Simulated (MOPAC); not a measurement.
# MNDOD run of C3H4BFO2 (SMILES COB1OC=C1F)

Aim: the adiabatic ionisation energy of C3H4BFO2 at MNDOD, from 2 runs. 

The results are computed with MOPAC 23.2.5.

8 further runs of the same task are left out: 1 that didn't finish, 7 set aside as unsound or not needed.

### 1 The structure to begin with

C3H4BFO2: 11 atoms, total charge 0, spin state singlet. As SMILES, `COB1OC=C1F`. All atoms were displaced at random from a relaxed shape. The run starts from this shape.

Bond lengths: C1–O2 1.421 Å, O2–B3 1.345 Å, B3–O4 1.437 Å, O4–C5 1.420 Å, B3–C6 1.551 Å, C5–C6 1.313 Å, C6–F7 1.339 Å, C1–H8 1.101 Å, C1–H9 1.080 Å, C1–H10 1.081 Å, C5–H11 1.084 Å. Some angles: C1–O2–B3 121.9°, O2–B3–O4 127.5°, O2–B3–C6 142.0°, O4–B3–C6 90.4°, B3–O4–C5 84.2°, O4–C5–C6 101.8°, B3–C6–C5 83.5°, B3–C6–F7 142.9°, C5–C6–F7 133.6°, O2–C1–H8 106.4°.

### 2 A structure relaxation at MNDOD

Input file run.mop:

```
MNDOD CHARGE=0 DISP GNORM=0.01 CYCLES=300 BONDS EF GRADIENTS AUX(PRECISION=6) T=10M THREADS=1
optimise of C3H4BFO2

C -0.057588 1 -1.754711 1 -1.142842 1
O -0.241844 1 -0.346243 1 -1.168252 1
B -0.062434 1 0.412695 1 -0.072948 1
O 0.283604 1 -0.028424 1 1.250688 1
C 0.218951 1 1.352899 1 1.572186 1
C -0.109546 1 1.883445 1 0.416963 1
F -0.327292 1 3.139283 1 0.006855 1
H -1.016012 1 -2.199806 1 -1.451519 1
H 0.729047 1 -2.018773 1 -1.833790 1
H 0.189881 1 -2.087154 1 -0.144543 1
H 0.414144 1 1.654044 1 2.595495 1
```

Launch:

```bash
mopac run.mop
```

run.out (excerpt; [...] marks lines left out):

```text
MOPAC v23.2.5
MNDOD CALCULATION RESULTS
[...]
 *  GNORM      - EXIT WHEN GRADIENT NORM DROPS BELOW 0.010
[...]
           Empirical Formula: C3 H4 O2 B F  =    11 atoms
      MOLECULAR POINT GROUP   :   Cs
[...]
 CYCLE:     1 TIME:   0.004 TIME LEFT: 10.00M  GRAD.:   217.024 HEAT: -119.6776
[...]
 CYCLE:    53 TIME:   0.004 TIME LEFT: 10.00M  GRAD.:     0.062 HEAT: -128.4134
[...]
     SCF FIELD WAS ACHIEVED
[...]
                              SUM =       -128.41341 KCAL/MOL = FINAL HEAT OF FORMATION
          TOTAL ENERGY            =      -1634.56925 EV
          ELECTRONIC ENERGY       =      -5081.14239 EV
          CORE-CORE REPULSION     =       3446.57315 EV
          COSMO AREA              =        130.50 SQUARE ANGSTROMS
          COSMO VOLUME            =        114.50 CUBIC ANGSTROMS
          GRADIENT NORM           =          0.06215          =       0.01874 PER ATOM
          IONIZATION POTENTIAL    =          9.390537 EV
          HOMO LUMO ENERGIES (EV) =         -9.391 -0.067
          NO. OF FILLED LEVELS    =         19
          MOLECULAR WEIGHT        =        101.8718         POINT GROUP:  Cs
[...]
                             CARTESIAN COORDINATES
   1    C       -0.090994763    -1.761947269    -1.233972330
   2    O       -0.206892508    -0.368051549    -1.095196181
   3    B       -0.041941567     0.377609959    -0.012820571
   4    O        0.298118807     0.034767743     1.332566204
   5    C        0.223782647     1.402468036     1.648921012
   6    C       -0.109536886     1.896261283     0.403254323
   7    F       -0.342457659     3.089720314    -0.064919505
   8    H       -1.067844183    -2.162285251    -1.597798728
   9    H        0.693062861    -1.975621417    -1.999805868
  10    H        0.180089023    -2.294155455    -0.293274678
  11    H        0.412011505     1.755197468     2.650950653
           Empirical Formula: C3 H4 O2 B F  =    11 atoms
[...]
              NET ATOMIC CHARGES AND DIPOLE CONTRIBUTIONS
  ATOM NO.   TYPE          CHARGE      No. of ELECS.   s-Pop       p-Pop
    1          C           0.231064        3.7689     1.22521     2.54373
    2          O          -0.232249        6.2322     1.74460     4.48765
    3          B           0.168479        2.8315     1.12005     1.71147
    4          O          -0.256707        6.2567     1.83347     4.42323
    5          C           0.068215        3.9318     1.24831     2.68347
    6          C           0.006323        3.9937     1.19542     2.79825
    7          F          -0.142446        7.1424     1.86740     5.27504
    8          H           0.008292        0.9917     0.99171
    9          H           0.008400        0.9916     0.99160
   10          H           0.002708        0.9973     0.99729
   11          H           0.137921        0.8621     0.86208
 DIPOLE           X         Y         Z       TOTAL
 POINT-CHG.     0.293    -1.912     0.404     1.976
 HYBRID         0.039    -0.023     0.163     0.169
 SUM            0.332    -1.935     0.567     2.044
[...]
 * JOB ENDED NORMALLY *
[...]
```

Wall time 0.2 s (1 thread of Arm Neoverse N1, shared host).

Steps, from the record of the run:

| step | energy from the first frame kept (eV) | largest force (eV/Å) |
| --- | --- | --- |
| 0 | 0.0000 | 6.3342 |
| 3 | -0.1593 | 4.4315 |
| 6 | -0.3193 | 0.8821 |
| 9 | -0.3377 | 0.3638 |
| 12 | -0.3587 | 0.2104 |
| 15 | -0.3705 | 0.3134 |
| 18 | -0.3764 | 0.2419 |
| 21 | -0.3785 | 0.0304 |
| 24 | -0.3786 | 0.0090 |
| 27 | -0.3787 | 0.0146 |
| 30 | -0.3788 | 0.0131 |
| 33 | -0.3788 | 0.0056 |
| 36 | -0.3788 | 0.0047 |
| 39 | -0.3788 | 0.0059 |
| 42 | -0.3788 | 0.0011 |
| 45 | -0.3788 | 0.0008 |
| 48 | -0.3788 | 0.0054 |
| 51 | -0.3788 | 0.0025 |
| 52 | -0.3788 | 0.0011 |

After the run. Bond lengths: C1–O2 1.406 Å, O2–B3 1.325 Å, B3–O4 1.429 Å, O4–C5 1.406 Å, B3–C6 1.576 Å, C5–C6 1.381 Å, C6–F7 1.303 Å, C1–H8 1.117 Å, C1–H9 1.117 Å, C1–H10 1.114 Å, C5–H11 1.079 Å. Some angles: C1–O2–B3 128.9°, O2–B3–O4 131.6°, O2–B3–C6 138.8°, O4–B3–C6 89.6°, B3–O4–C5 88.0°, O4–C5–C6 99.1°, B3–C6–C5 83.3°, B3–C6–F7 142.7°, C5–C6–F7 134.0°, O2–C1–H8 108.4°.

### 3 The doublet cation: a geometry optimisation at MNDOD

Input file c3h4bfo2.mop:

```
MNDOD GNORM=0.05 CYCLES=300 CHARGE=1 DISP UHF AUX(PRECISION=9) THREADS=1
job C3H4BFO2

C -0.090995 1 -1.761947 1 -1.233972 1
O -0.206893 1 -0.368052 1 -1.095196 1
B -0.041942 1 0.377610 1 -0.012821 1
O 0.298119 1 0.034768 1 1.332566 1
C 0.223783 1 1.402468 1 1.648921 1
C -0.109537 1 1.896261 1 0.403254 1
F -0.342458 1 3.089720 1 -0.064920 1
H -1.067844 1 -2.162285 1 -1.597799 1
H 0.693063 1 -1.975621 1 -1.999806 1
H 0.180089 1 -2.294155 1 -0.293275 1
H 0.412012 1 1.755197 1 2.650951 1
```

Launch:

```bash
mopac c3h4bfo2.mop
```

c3h4bfo2.out (excerpt; [...] marks lines left out):

```text
MOPAC v23.2.5
MNDOD CALCULATION RESULTS
[...]
 *  GNORM      - EXIT WHEN GRADIENT NORM DROPS BELOW 0.050
[...]
           Empirical Formula: C3 H4 O2 B F  =    11 atoms
      MOLECULAR POINT GROUP   :   Cs
[...]
 CYCLE:     1 TIME:   0.012 TIME LEFT:  2.00D  GRAD.:   246.041 HEAT:  78.24744
[...]
 CYCLE:    43 TIME:   0.004 TIME LEFT:  2.00D  GRAD.:     0.034 HEAT:  65.44617
[...]
     SCF FIELD WAS ACHIEVED
[...]
                              SUM =         65.44617 KCAL/MOL = FINAL HEAT OF FORMATION
          TOTAL ENERGY            =      -1626.16286 EV
          ELECTRONIC ENERGY       =      -5056.93371 EV
          CORE-CORE REPULSION     =       3430.77085 EV
          COSMO AREA              =        131.30 SQUARE ANGSTROMS
          COSMO VOLUME            =        115.18 CUBIC ANGSTROMS
          GRADIENT NORM           =          0.03448          =       0.01040 PER ATOM
          IONIZATION POTENTIAL    =         15.968221 EV
          ALPHA SOMO LUMO (EV)    =        -15.968 -7.001
          BETA  SOMO LUMO (EV)    =        -17.389 -7.456
          NO. OF ALPHA ELECTRONS  =         19
          NO. OF BETA  ELECTRONS  =         18
          MOLECULAR WEIGHT        =        101.8718         POINT GROUP:  Cs
[...]
              NET ATOMIC CHARGES AND DIPOLE CONTRIBUTIONS
  ATOM NO.   TYPE          CHARGE      No. of ELECS.   s-Pop       p-Pop
    1          C           0.238195        3.7618     1.24042     2.52139
    2          O          -0.180709        6.1807     1.71767     4.46303
    3          B           0.216001        2.7840     1.10415     1.67985
    4          O          -0.094627        6.0946     1.82512     4.26950
    5          C           0.346823        3.6532     1.30103     2.35215
    6          C           0.141707        3.8583     1.24543     2.61286
    7          F          -0.019911        7.0199     1.86104     5.15887
    8          H           0.057687        0.9423     0.94231
    9          H           0.057981        0.9420     0.94202
   10          H           0.026757        0.9732     0.97324
   11          H           0.210096        0.7899     0.78990
 DIPOLE           X         Y         Z       TOTAL
 POINT-CHG.     0.771    -1.045     2.940     3.215
 HYBRID         0.040     0.117     0.233     0.264
 SUM            0.812    -0.928     3.173     3.405
[...]
                    (S**2)  =    0.764415
[...]
 * JOB ENDED NORMALLY *
[...]
```

It took 0.2 s on 1 thread of Arm Neoverse N1, shared host.

Step by step:

```csv
step,energy from the first frame kept (eV),largest force (eV/Å)
0,0.0000,6.0846
2,-0.4942,1.2648
4,-0.5315,0.6868
6,-0.5413,0.3315
8,-0.5451,0.1765
10,-0.5467,0.4096
12,-0.5500,0.1135
14,-0.5513,0.1433
16,-0.5527,0.1573
18,-0.5544,0.0638
20,-0.5550,0.0353
22,-0.5551,0.0182
24,-0.5551,0.0049
26,-0.5551,0.0059
28,-0.5551,0.0067
30,-0.5551,0.0053
32,-0.5551,0.0036
34,-0.5551,0.0030
36,-0.5551,0.0017
38,-0.5551,0.0026
40,-0.5551,0.0018
42,-0.5551,0.0008
```

After the run. Bond lengths: C1–O2 1.427 Å, O2–B3 1.280 Å, B3–O4 1.496 Å, O4–C5 1.311 Å, B3–C6 1.584 Å, C5–C6 1.490 Å, C6–F7 1.275 Å, C1–H8 1.114 Å, C1–H9 1.115 Å, C1–H10 1.113 Å, C5–H11 1.093 Å. Some angles: C1–O2–B3 137.0°, O2–B3–O4 132.0°, O2–B3–C6 141.4°, O4–B3–C6 86.6°, B3–O4–C5 92.8°, O4–C5–C6 97.7°, B3–C6–C5 82.9°, B3–C6–F7 144.3°, C5–C6–F7 132.8°, O2–C1–H8 107.3°.

### 4 Results

At MNDOD:

```
                                                               quantity            value
                                  run 1, MNDOD: total energy at the end     -60.06931 Eh
                                            run 1, MNDOD: dipole moment           2.04 D
                                              run 1, MNDOD: HOMO energy         -9.39 eV
                                              run 1, MNDOD: LUMO energy         -0.07 eV
                                            run 1, MNDOD: HOMO–LUMO gap          9.32 eV
                                        run 1, MNDOD: heat of formation  -128.4 kcal/mol
                                doublet cation: total energy at the end     -59.76038 Eh
                             doublet cation: HOMO energy (over α and β)        -15.97 eV
                             doublet cation: LUMO energy (over α and β)         -7.46 eV
                                      doublet cation: heat of formation    65.4 kcal/mol
                                                   doublet cation: ⟨S²⟩            0.764
adiabatic ionisation energy (to the doublet cation, no zero-point term)         8.407 eV
```

**Reading.** The adiabatic ionisation energy (to the doublet cation, no zero-point term) is 8.41 eV (194 kcal/mol). The optimisation (run 1, MNDOD) took 52 steps and changed the energy by -0.379 eV. The optimisation (doublet cation) took 42 steps and changed the energy by -0.555 eV.
